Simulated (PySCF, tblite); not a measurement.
# SiPbH₄: diradical character, part 2 of 3

tblite 0.8.0 and PySCF 2.14.0. Atoms count from 0. The steps go on from the part before.

## (10) Diradical character: CASSCF and SC-NEVPT2/def2-SVPD (4,4), geometry of multiplicity 3

What the job is given:

```
{"job": {"kind": "cas", "basis": "def2-SVPD", "active": "frontier", "max": 4, "thr": 0.005, "x2c": false}, "charge": 0, "high_spin_multiplicity": 3}
Pb     1.611680    -0.868478    -0.396553
Si    -0.833379     0.104896     0.008634
H      3.098490    -0.002475     0.134906
H     -1.096633     0.289736     1.468187
H     -1.755592    -0.923856    -0.552053
H     -1.018421     1.404158    -0.706368
```

Method: CASSCF and SC-NEVPT2/def2-SVPD spin states, gas phase.

Standard output:

```text
start orbitals: natural orbitals of the high-spin HF determinant (converged)
active space: 4 electrons in 4 orbitals, 18 closed; orbitals optimised for multiplicities 3 1
macro   0  E = -482.9420783351  dE =  0.000e+00  |g| = 8.762e-02
macro   1  E = -482.9434366380  dE = -1.358e-03  |g| = 1.978e-02
macro   2  E = -482.9438239883  dE = -3.874e-04  |g| = 1.325e-02
macro   3  E = -482.9449086581  dE = -1.085e-03  |g| = 4.656e-02
macro   4  E = -482.9436355742  step rejected
macro   5  E = -482.9456674997  dE = -7.588e-04  |g| = 7.609e-02
macro   6  E = -482.9459098760  dE = -2.424e-04  |g| = 1.177e-01
macro   7  E = -482.9470644892  dE = -1.155e-03  |g| = 9.276e-02
macro   8  E = -482.9459619860  step rejected
macro   9  E = -482.9478492087  dE = -7.847e-04  |g| = 7.593e-02
macro  10  E = -482.9510340235  dE = -3.185e-03  |g| = 7.350e-02
macro  11  E = -482.9448950727  step rejected
macro  12  E = -482.9506981551  step rejected
macro  13  E = -482.9515099865  dE = -4.760e-04  |g| = 5.501e-02
macro  14  E = -482.9531916540  dE = -1.682e-03  |g| = 3.104e-02
macro  15  E = -482.9519397076  step rejected
macro  16  E = -482.9532570463  dE = -6.539e-05  |g| = 3.134e-02
macro  17  E = -482.9536173418  dE = -3.603e-04  |g| = 2.343e-02
macro  18  E = -482.9536757061  dE = -5.836e-05  |g| = 1.303e-02
macro  19  E = -482.9537026487  dE = -2.694e-05  |g| = 2.320e-02
macro  20  E = -482.9537747934  dE = -7.214e-05  |g| = 2.557e-03
macro  21  E = -482.9537833765  dE = -8.583e-06  |g| = 1.896e-03
macro  22  E = -482.9537917005  dE = -8.324e-06  |g| = 2.030e-03
macro  23  E = -482.9537941571  dE = -2.457e-06  |g| = 1.320e-03
macro  24  E = -482.9537958780  dE = -1.721e-06  |g| = 5.541e-04
macro  25  E = -482.9537963206  dE = -4.427e-07  |g| = 4.144e-04
macro  26  E = -482.9537964736  dE = -1.530e-07  |g| = 2.418e-04
macro  27  E = -482.9537965207  dE = -4.704e-08  |g| = 1.164e-04
CASSCF converged, mean energy = -482.9537965207
2S+1 = 3  root 0  E(CAS) = -482.94421137  E(NEVPT2) = -483.15098333  occupations 1.978 1.000 1.000 0.021
2S+1 = 3  root 1  E(CAS) = -482.76123560  E(NEVPT2) = -483.00678279  occupations 1.787 1.080 1.000 0.133
2S+1 = 1  root 0  E(CAS) = -482.96338168  E(NEVPT2) = -483.17377309  occupations 1.982 1.944 0.047 0.028
2S+1 = 1  root 1  E(CAS) = -482.90353275  E(NEVPT2) = -483.12122835  occupations 1.974 1.000 1.000 0.026
2S+1 = 1  root 2  E(CAS) = -482.81783304  E(NEVPT2) = -483.04021137  occupations 1.965 1.947 0.082 0.007
D(spin-spin) = 0.0728 cm-1, E/D = 0.195
```

It took 2.7 s on 1 thread of Arm Neoverse V1, shared host; peak memory 0.43 GiB.

In short:

```tsv
quantity	value
low less high spin (NEVPT2)	-14.3 kcal/mol
diradical index y0	0.05
```

## (11) Diradical character: TPSSh/def2-TZVP, grid 3, geometry of multiplicity 3

What the job is given:

```
{"job": {"kind": "bs", "xc": "TPSSh", "basis": "def2-TZVP", "rks": true, "grid": 3}, "charge": 0, "high_spin_multiplicity": 3}
Pb     1.611680    -0.868478    -0.396553
Si    -0.833379     0.104896     0.008634
H      3.098490    -0.002475     0.134906
H     -1.096633     0.289736     1.468187
H     -1.755592    -0.923856    -0.552053
H     -1.018421     1.404158    -0.706368
```

Level: TPSSh/def2-TZVP high-spin, broken-symmetry and restricted single points, gas phase.

Standard output:

```text
high-spin state, multiplicity 3
coarse grid: 24960 points
cycle   1  E = -482.0328977782  dE = -2.946e+01  |g| = 1.877e+00  |ddm| = 7.600e+00
cycle   2  E = -421.3225995453  dE =  6.071e+01  |g| = 5.623e+00  |ddm| = 1.240e+01
cycle   3  E = -484.5898665696  dE = -6.327e+01  |g| = 3.257e-01  |ddm| = 1.151e+01
cycle   4  E = -484.4984309696  dE =  9.144e-02  |g| = 4.936e-01  |ddm| = 1.042e+00
cycle   5  E = -484.6662810443  dE = -1.679e-01  |g| = 4.797e-02  |ddm| = 5.932e-01
cycle   6  E = -484.6676005418  dE = -1.319e-03  |g| = 3.086e-02  |ddm| = 8.074e-02
cycle   7  E = -484.6681331133  dE = -5.326e-04  |g| = 1.227e-02  |ddm| = 4.581e-02
cycle   8  E = -484.6682048720  dE = -7.176e-05  |g| = 3.624e-03  |ddm| = 1.621e-02
cycle   9  E = -484.6682166339  dE = -1.176e-05  |g| = 1.294e-03  |ddm| = 8.639e-03
cycle  10  E = -484.6682183486  dE = -1.715e-06  |g| = 3.920e-04  |ddm| = 2.746e-03
final grid: 81640 points
cycle  11  E = -484.6682581151  dE = -1.291e-07  |g| = 4.331e-04  |ddm| = 1.617e-03
cycle  12  E = -484.6682580191  dE =  9.604e-08  |g| = 6.272e-04  |ddm| = 1.546e-03
cycle  13  E = -484.6682582565  dE = -2.374e-07  |g| = 9.554e-05  |ddm| = 9.199e-04
cycle  14  E = -484.6682582617  dE = -5.221e-09  |g| = 4.078e-05  |ddm| = 1.201e-04
converged SCF energy = -484.6682582617

broken-symmetry state, M_S = 0, start: spins of the second site flipped
final grid: 81640 points
cycle   1  E = -484.6886194844  dE = -3.245e-02  |g| = 7.080e-02  |ddm| = 6.883e-01
cycle   2  E = -484.6916053911  dE = -2.986e-03  |g| = 5.333e-02  |ddm| = 2.039e-01
cycle   3  E = -484.6935717376  dE = -1.966e-03  |g| = 1.729e-02  |ddm| = 1.102e-01
cycle   4  E = -484.6941533987  dE = -5.817e-04  |g| = 9.910e-03  |ddm| = 6.455e-02
cycle   5  E = -484.6944915666  dE = -3.382e-04  |g| = 5.838e-03  |ddm| = 5.116e-02
cycle   6  E = -484.6949164526  dE = -4.249e-04  |g| = 3.509e-03  |ddm| = 9.848e-02
cycle   7  E = -484.6951158820  dE = -1.994e-04  |g| = 2.450e-03  |ddm| = 9.557e-02
cycle   8  E = -484.6951473769  dE = -3.149e-05  |g| = 9.678e-04  |ddm| = 3.635e-02
cycle   9  E = -484.6951535188  dE = -6.142e-06  |g| = 1.354e-04  |ddm| = 2.234e-02
cycle  10  E = -484.6951536039  dE = -8.505e-08  |g| = 8.045e-05  |ddm| = 2.538e-03
cycle  11  E = -484.6951536073  dE = -3.393e-09  |g| = 2.080e-05  |ddm| = 1.215e-04
converged SCF energy = -484.6951536073

<S^2> high spin = 2.0040, broken symmetry = 0.0000
E(HS) - E(BS) = 5902.85 cm-1
J_noodleman = -5902.85 cm-1
J_unprojected = -2951.42 cm-1
J_yamaguchi = -2945.60 cm-1

restricted closed-shell singlet
final grid: 81640 points
cycle   1  E = -484.6928708798  dE = -2.515e-03  |g| = 1.041e-01  |ddm| = 3.061e-01
cycle   2  E = -484.6926465889  dE =  2.243e-04  |g| = 1.083e-01  |ddm| = 2.202e-01
cycle   3  E = -484.6950923761  dE = -2.446e-03  |g| = 1.635e-02  |ddm| = 1.255e-01
cycle   4  E = -484.6951522914  dE = -5.992e-05  |g| = 2.581e-03  |ddm| = 1.841e-02
cycle   5  E = -484.6951535128  dE = -1.221e-06  |g| = 6.464e-04  |ddm| = 3.297e-03
cycle   6  E = -484.6951536064  dE = -9.357e-08  |g| = 1.054e-04  |ddm| = 9.864e-04
cycle   7  E = -484.6951536081  dE = -1.740e-09  |g| = 2.819e-05  |ddm| = 1.381e-04
converged SCF energy = -484.6951536081
```

Run time: 24 s. Hardware: 1 thread of Arm Neoverse V1, shared host; peak memory 0.55 GiB.

The broken-symmetry state collapsed to a closed shell, so its J has no meaning.

From this job:

```tsv
quantity	value
closed shell less high spin	-16.9 kcal/mol
```

## (12) Diradical character: CASSCF and SC-NEVPT2/def2-TZVP (2,2), geometry of multiplicity 1

What the job is given:

```
{"job": {"kind": "cas", "basis": "def2-TZVP", "active": "magnetic"}, "charge": 0, "high_spin_multiplicity": 3}
Pb     1.722932    -1.159419    -0.550163
Si    -0.692933     0.022999    -0.030346
H      2.500724     0.302225     0.283602
H     -0.862521     0.258039     1.443145
H     -1.876266    -0.780640    -0.483505
H     -0.785792     1.360777    -0.705981
```

Level: CASSCF and SC-NEVPT2/def2-TZVP spin states, gas phase.

Standard output:

```text
start orbitals: natural orbitals of the high-spin HF determinant (converged)
active space: 2 electrons in 2 orbitals, 19 closed; orbitals optimised for multiplicities 3 1
macro   0  E = -483.0423492236  dE =  0.000e+00  |g| = 1.739e-01
macro   1  E = -483.0466896066  dE = -4.340e-03  |g| = 7.483e-02
macro   2  E = -483.0473712411  dE = -6.816e-04  |g| = 3.547e-02
macro   3  E = -483.0476338361  dE = -2.626e-04  |g| = 1.841e-02
macro   4  E = -483.0478126793  dE = -1.788e-04  |g| = 1.601e-02
macro   5  E = -483.0479675279  dE = -1.548e-04  |g| = 1.295e-02
macro   6  E = -483.0480179428  dE = -5.041e-05  |g| = 6.741e-03
macro   7  E = -483.0480298415  dE = -1.190e-05  |g| = 2.267e-03
macro   8  E = -483.0480306003  dE = -7.588e-07  |g| = 1.191e-03
macro   9  E = -483.0480306964  dE = -9.611e-08  |g| = 3.070e-04
macro  10  E = -483.0480307090  dE = -1.254e-08  |g| = 1.024e-04
CASSCF converged, mean energy = -483.0480307090
2S+1 = 3  root 0  E(CAS) = -483.02306040  E(NEVPT2) = -483.60754053  occupations 1.000 1.000
2S+1 = 1  root 0  E(CAS) = -483.07300101  E(NEVPT2) = -483.66593475  occupations 1.978 0.022
2S+1 = 1  root 1  E(CAS) = -482.97764709  E(NEVPT2) = -483.58921064  occupations 1.000 1.000
2S+1 = 1  root 2  E(CAS) = -482.85626435  E(NEVPT2) = -483.46759065  occupations 1.978 0.022
D(spin-spin) = 0.0843 cm-1, E/D = 0.189
```

Run time: 3.6 s. Hardware: 1 thread of Arm Neoverse V1, shared host; peak memory 0.55 GiB.

In short:

```tsv
quantity	value
low less high spin (NEVPT2)	-36.6 kcal/mol
diradical index y0	0.02
```

## (13) Diradical character: CASSCF and SC-NEVPT2/def2-TZVP (4,4), geometry of multiplicity 1

What the job is given:

```
{"job": {"kind": "cas", "basis": "def2-TZVP", "active": "natural", "max": 6, "thr": 0.006, "orbitals": "low"}, "charge": 0, "high_spin_multiplicity": 3}
Pb     1.722932    -1.159419    -0.550163
Si    -0.692933     0.022999    -0.030346
H      2.500724     0.302225     0.283602
H     -0.862521     0.258039     1.443145
H     -1.876266    -0.780640    -0.483505
H     -0.785792     1.360777    -0.705981
```

Level: CASSCF and SC-NEVPT2/def2-TZVP spin states, gas phase.

Standard output:

```text
start orbitals: natural orbitals of the high-spin HF determinant (converged)
active space: 4 electrons in 4 orbitals, 18 closed; orbitals optimised for multiplicities 1
macro   0  E = -483.0768609232  dE =  0.000e+00  |g| = 2.687e-01
macro   1  E = -483.0904832646  dE = -1.362e-02  |g| = 8.036e-02
macro   2  E = -483.0941856763  dE = -3.702e-03  |g| = 8.338e-02
macro   3  E = -483.0952518227  dE = -1.066e-03  |g| = 3.346e-02
macro   4  E = -483.0955489010  dE = -2.971e-04  |g| = 1.146e-02
macro   5  E = -483.0956122563  dE = -6.336e-05  |g| = 8.512e-03
macro   6  E = -483.0956422207  dE = -2.996e-05  |g| = 3.724e-03
macro   7  E = -483.0956479056  dE = -5.685e-06  |g| = 1.807e-03
macro   8  E = -483.0956501609  dE = -2.255e-06  |g| = 1.216e-03
macro   9  E = -483.0956507747  dE = -6.139e-07  |g| = 6.668e-04
macro  10  E = -483.0956509611  dE = -1.864e-07  |g| = 3.101e-04
macro  11  E = -483.0956510042  dE = -4.312e-08  |g| = 1.830e-04
CASSCF converged, mean energy = -483.0956510042
2S+1 = 3  root 0  E(CAS) = -482.91565976  E(NEVPT2) = -483.56495988  occupations 1.975 1.001 1.000 0.024
2S+1 = 3  root 1  E(CAS) = -482.84305040  E(NEVPT2) = -483.46191871  occupations 1.975 1.000 0.998 0.027
2S+1 = 1  root 0  E(CAS) = -483.09565100  E(NEVPT2) = -483.66348471  occupations 1.978 1.956 0.033 0.033
2S+1 = 1  root 1  E(CAS) = -482.87567302  E(NEVPT2) = -483.55874152  occupations 1.987 1.001 1.000 0.012
2S+1 = 1  root 2  E(CAS) = -482.67052328  E(NEVPT2) = -483.39587953  occupations 1.978 1.077 0.917 0.028
D(spin-spin) = 0.1191 cm-1, E/D = 0.224
```

Wall time 2.1 s (1 thread of Arm Neoverse V1, shared host); peak memory 0.35 GiB.

J and the spin gap of this run are not to be taken as properties: the orbitals were optimised for multiplicity 1 alone, so the other state lies too high.

## (14) Diradical character: HF/def2-TZVP, geometry of multiplicity 1

What the job is given:

```
{"job": {"kind": "bs", "xc": "HF", "basis": "def2-TZVP", "rks": true, "grid": 1}, "charge": 0, "high_spin_multiplicity": 3}
Pb     1.722932    -1.159419    -0.550163
Si    -0.692933     0.022999    -0.030346
H      2.500724     0.302225     0.283602
H     -0.862521     0.258039     1.443145
H     -1.876266    -0.780640    -0.483505
H     -0.785792     1.360777    -0.705981
```

With the program's defaults for keys left out, this is: HF/def2-TZVP high-spin, broken-symmetry and restricted single points, gas phase.

Standard output:

```text
high-spin state, multiplicity 3
final grid: 48392 points
cycle   1  E = -481.9265854322  dE = -3.181e+01  |g| = 1.487e+00  |ddm| = 7.585e+00
cycle   2  E = -482.2509759712  dE = -3.244e-01  |g| = 1.121e+00  |ddm| = 3.989e+00
cycle   3  E = -482.9934729447  dE = -7.425e-01  |g| = 1.481e-01  |ddm| = 2.406e+00
cycle   4  E = -483.0202759910  dE = -2.680e-02  |g| = 7.139e-02  |ddm| = 3.052e-01
cycle   5  E = -483.0261084007  dE = -5.832e-03  |g| = 3.376e-02  |ddm| = 1.218e-01
cycle   6  E = -483.0291077556  dE = -2.999e-03  |g| = 1.585e-02  |ddm| = 1.069e-01
cycle   7  E = -483.0302455705  dE = -1.138e-03  |g| = 1.124e-02  |ddm| = 6.298e-02
cycle   8  E = -483.0310413436  dE = -7.958e-04  |g| = 8.778e-03  |ddm| = 6.025e-02
cycle   9  E = -483.0317941690  dE = -7.528e-04  |g| = 6.772e-03  |ddm| = 7.548e-02
cycle  10  E = -483.0322671971  dE = -4.730e-04  |g| = 4.534e-03  |ddm| = 6.769e-02
cycle  11  E = -483.0325132708  dE = -2.461e-04  |g| = 2.401e-03  |ddm| = 6.073e-02
cycle  12  E = -483.0325665978  dE = -5.333e-05  |g| = 1.121e-03  |ddm| = 2.798e-02
cycle  13  E = -483.0325754878  dE = -8.890e-06  |g| = 6.074e-04  |ddm| = 1.474e-02
cycle  14  E = -483.0325767290  dE = -1.241e-06  |g| = 3.187e-04  |ddm| = 3.192e-03
cycle  15  E = -483.0325771163  dE = -3.873e-07  |g| = 1.780e-04  |ddm| = 2.341e-03
cycle  16  E = -483.0325772778  dE = -1.615e-07  |g| = 1.235e-04  |ddm| = 1.278e-03
cycle  17  E = -483.0325773301  dE = -5.236e-08  |g| = 5.250e-05  |ddm| = 6.124e-04
cycle  18  E = -483.0325773408  dE = -1.064e-08  |g| = 2.253e-05  |ddm| = 3.295e-04
cycle  19  E = -483.0325773424  dE = -1.589e-09  |g| = 9.554e-06  |ddm| = 1.545e-04
converged SCF energy = -483.0325773424

broken-symmetry state, M_S = 0, start: spins of the second site flipped
final grid: 24960 points
cycle   1  E = -483.0185773196  dE = -1.135e-02  |g| = 3.880e-02  |ddm| = 1.901e-01
cycle   2  E = -483.0211157935  dE = -2.538e-03  |g| = 1.963e-02  |ddm| = 8.892e-02
cycle   3  E = -483.0221139365  dE = -9.981e-04  |g| = 8.124e-03  |ddm| = 8.463e-02
cycle   4  E = -483.0222051264  dE = -9.119e-05  |g| = 3.657e-03  |ddm| = 1.773e-02
cycle   5  E = -483.0222643030  dE = -5.918e-05  |g| = 1.637e-03  |ddm| = 1.991e-02
cycle   6  E = -483.0222786663  dE = -1.436e-05  |g| = 9.664e-04  |ddm| = 8.683e-03
cycle   7  E = -483.0222844855  dE = -5.819e-06  |g| = 5.217e-04  |ddm| = 6.429e-03
cycle   8  E = -483.0222865744  dE = -2.089e-06  |g| = 3.411e-04  |ddm| = 3.919e-03
cycle   9  E = -483.0222873777  dE = -8.033e-07  |g| = 3.801e-04  |ddm| = 1.304e-03
cycle  10  E = -483.0222861730  dE =  1.205e-06  |g| = 2.867e-04  |ddm| = 2.128e-03
cycle  11  E = -483.0222852566  dE =  9.164e-07  |g| = 1.299e-04  |ddm| = 3.584e-03
cycle  12  E = -483.0222852827  dE = -2.611e-08  |g| = 9.672e-05  |ddm| = 8.159e-04
cycle  13  E = -483.0222853307  dE = -4.795e-08  |g| = 7.058e-05  |ddm| = 4.614e-04
cycle  14  E = -483.0222853762  dE = -4.556e-08  |g| = 4.080e-05  |ddm| = 6.329e-04
cycle  15  E = -483.0222853907  dE = -1.451e-08  |g| = 1.820e-05  |ddm| = 4.517e-04
cycle  16  E = -483.0222853923  dE = -1.546e-09  |g| = 9.718e-06  |ddm| = 1.278e-04
converged SCF energy = -483.0222853923

<S^2> high spin = 2.0354, broken symmetry = 1.0594
E(HS) - E(BS) = -2258.82 cm-1
J_noodleman = 2258.82 cm-1
J_unprojected = 1129.41 cm-1
J_yamaguchi = 2314.33 cm-1

restricted closed-shell singlet
final grid: 24960 points
cycle   1  E = -483.0704193320  dE = -1.204e-02  |g| = 7.380e-02  |ddm| = 3.867e-01
cycle   2  E = -483.0714376894  dE = -1.018e-03  |g| = 3.927e-02  |ddm| = 9.516e-02
cycle   3  E = -483.0717187455  dE = -2.811e-04  |g| = 7.242e-03  |ddm| = 3.730e-02
cycle   4  E = -483.0717432198  dE = -2.447e-05  |g| = 2.403e-03  |ddm| = 1.465e-02
cycle   5  E = -483.0717483184  dE = -5.099e-06  |g| = 6.843e-04  |ddm| = 8.720e-03
cycle   6  E = -483.0717487535  dE = -4.352e-07  |g| = 1.939e-04  |ddm| = 2.317e-03
cycle   7  E = -483.0717488019  dE = -4.834e-08  |g| = 6.333e-05  |ddm| = 8.056e-04
cycle   8  E = -483.0717488058  dE = -3.935e-09  |g| = 1.948e-05  |ddm| = 1.838e-04
converged SCF energy = -483.0717488058
```

It took 2.5 s on 1 thread of Arm Neoverse V1, shared host; peak memory 0.35 GiB.

J and the spin gap of this run are not to be taken as properties: a closed-shell solution lies below the broken-symmetry one.

In short:

```tsv
quantity	value
closed shell less high spin	-24.6 kcal/mol
```

## (15) Diradical character: TPSSh/def2-TZVP, geometry of multiplicity 1

What the job is given:

```
{"job": {"kind": "bs", "xc": "TPSSh", "basis": "def2-TZVP", "rks": true, "grid": 2}, "charge": 0, "high_spin_multiplicity": 3}
Pb     1.722932    -1.159419    -0.550163
Si    -0.692933     0.022999    -0.030346
H      2.500724     0.302225     0.283602
H     -0.862521     0.258039     1.443145
H     -1.876266    -0.780640    -0.483505
H     -0.785792     1.360777    -0.705981
```

Level: TPSSh/def2-TZVP high-spin, broken-symmetry and restricted single points, gas phase.

Standard output:

```text
high-spin state, multiplicity 3
final grid: 48392 points
cycle   1  E = -484.6549380441  dE = -2.058e-02  |g| = 4.190e-02  |ddm| = 5.152e-01
cycle   2  E = -484.6543964070  dE =  5.416e-04  |g| = 5.382e-02  |ddm| = 1.429e-01
cycle   3  E = -484.6562443878  dE = -1.848e-03  |g| = 1.397e-02  |ddm| = 9.096e-02
cycle   4  E = -484.6563243731  dE = -7.999e-05  |g| = 3.970e-03  |ddm| = 1.493e-02
cycle   5  E = -484.6563402509  dE = -1.588e-05  |g| = 1.354e-03  |ddm| = 7.923e-03
cycle   6  E = -484.6563443235  dE = -4.073e-06  |g| = 8.624e-04  |ddm| = 6.212e-03
cycle   7  E = -484.6563456329  dE = -1.309e-06  |g| = 4.910e-04  |ddm| = 2.552e-03
cycle   8  E = -484.6563461995  dE = -5.666e-07  |g| = 1.400e-04  |ddm| = 2.879e-03
cycle   9  E = -484.6563462406  dE = -4.109e-08  |g| = 7.329e-05  |ddm| = 7.453e-04
cycle  10  E = -484.6563462480  dE = -7.449e-09  |g| = 1.855e-05  |ddm| = 2.883e-04
converged SCF energy = -484.6563462480

broken-symmetry state, M_S = 0, start: spins of the second site flipped
final grid: 48392 points
cycle   1  E = -484.7026942592  dE = -5.697e-02  |g| = 1.051e-01  |ddm| = 1.051e+00
cycle   2  E = -484.7035431579  dE = -8.489e-04  |g| = 1.080e-01  |ddm| = 3.792e-01
cycle   3  E = -484.7124814786  dE = -8.938e-03  |g| = 3.087e-02  |ddm| = 1.946e-01
cycle   4  E = -484.7128337315  dE = -3.523e-04  |g| = 9.393e-03  |ddm| = 3.433e-02
cycle   5  E = -484.7128712993  dE = -3.757e-05  |g| = 2.551e-03  |ddm| = 1.215e-02
cycle   6  E = -484.7128767710  dE = -5.472e-06  |g| = 1.096e-03  |ddm| = 5.993e-03
cycle   7  E = -484.7128777993  dE = -1.028e-06  |g| = 3.545e-04  |ddm| = 2.554e-03
cycle   8  E = -484.7128779595  dE = -1.602e-07  |g| = 1.913e-04  |ddm| = 1.126e-03
cycle   9  E = -484.7128779922  dE = -3.271e-08  |g| = 9.024e-05  |ddm| = 4.254e-04
cycle  10  E = -484.7128779978  dE = -5.614e-09  |g| = 1.405e-05  |ddm| = 1.811e-04
converged SCF energy = -484.7128779978

<S^2> high spin = 2.0062, broken symmetry = 0.0000
E(HS) - E(BS) = 12407.28 cm-1
J_noodleman = -12407.28 cm-1
J_unprojected = -6203.64 cm-1
J_yamaguchi = -6184.39 cm-1

restricted closed-shell singlet
final grid: 48392 points
cycle   1  E = -484.7016377779  dE =  9.681e-04  |g| = 1.705e-01  |ddm| = 5.354e-01
cycle   2  E = -484.6930595978  dE =  8.578e-03  |g| = 2.550e-01  |ddm| = 6.025e-01
cycle   3  E = -484.7127163914  dE = -1.966e-02  |g| = 2.732e-02  |ddm| = 3.299e-01
cycle   4  E = -484.7128749503  dE = -1.586e-04  |g| = 3.749e-03  |ddm| = 3.018e-02
cycle   5  E = -484.7128775062  dE = -2.556e-06  |g| = 1.531e-03  |ddm| = 6.206e-03
cycle   6  E = -484.7128779562  dE = -4.501e-07  |g| = 3.965e-04  |ddm| = 2.212e-03
cycle   7  E = -484.7128779950  dE = -3.877e-08  |g| = 1.180e-04  |ddm| = 5.669e-04
cycle   8  E = -484.7128779981  dE = -3.097e-09  |g| = 2.259e-05  |ddm| = 1.301e-04
converged SCF energy = -484.7128779981
```

Run time: 16 s. Hardware: 1 thread of Arm Neoverse V1, shared host; peak memory 0.43 GiB.

The broken-symmetry state collapsed to a closed shell, so its J has no meaning.

From this job:

```tsv
quantity	value
closed shell less high spin	-35.5 kcal/mol
```

(Part 2 of 3 ends here.)
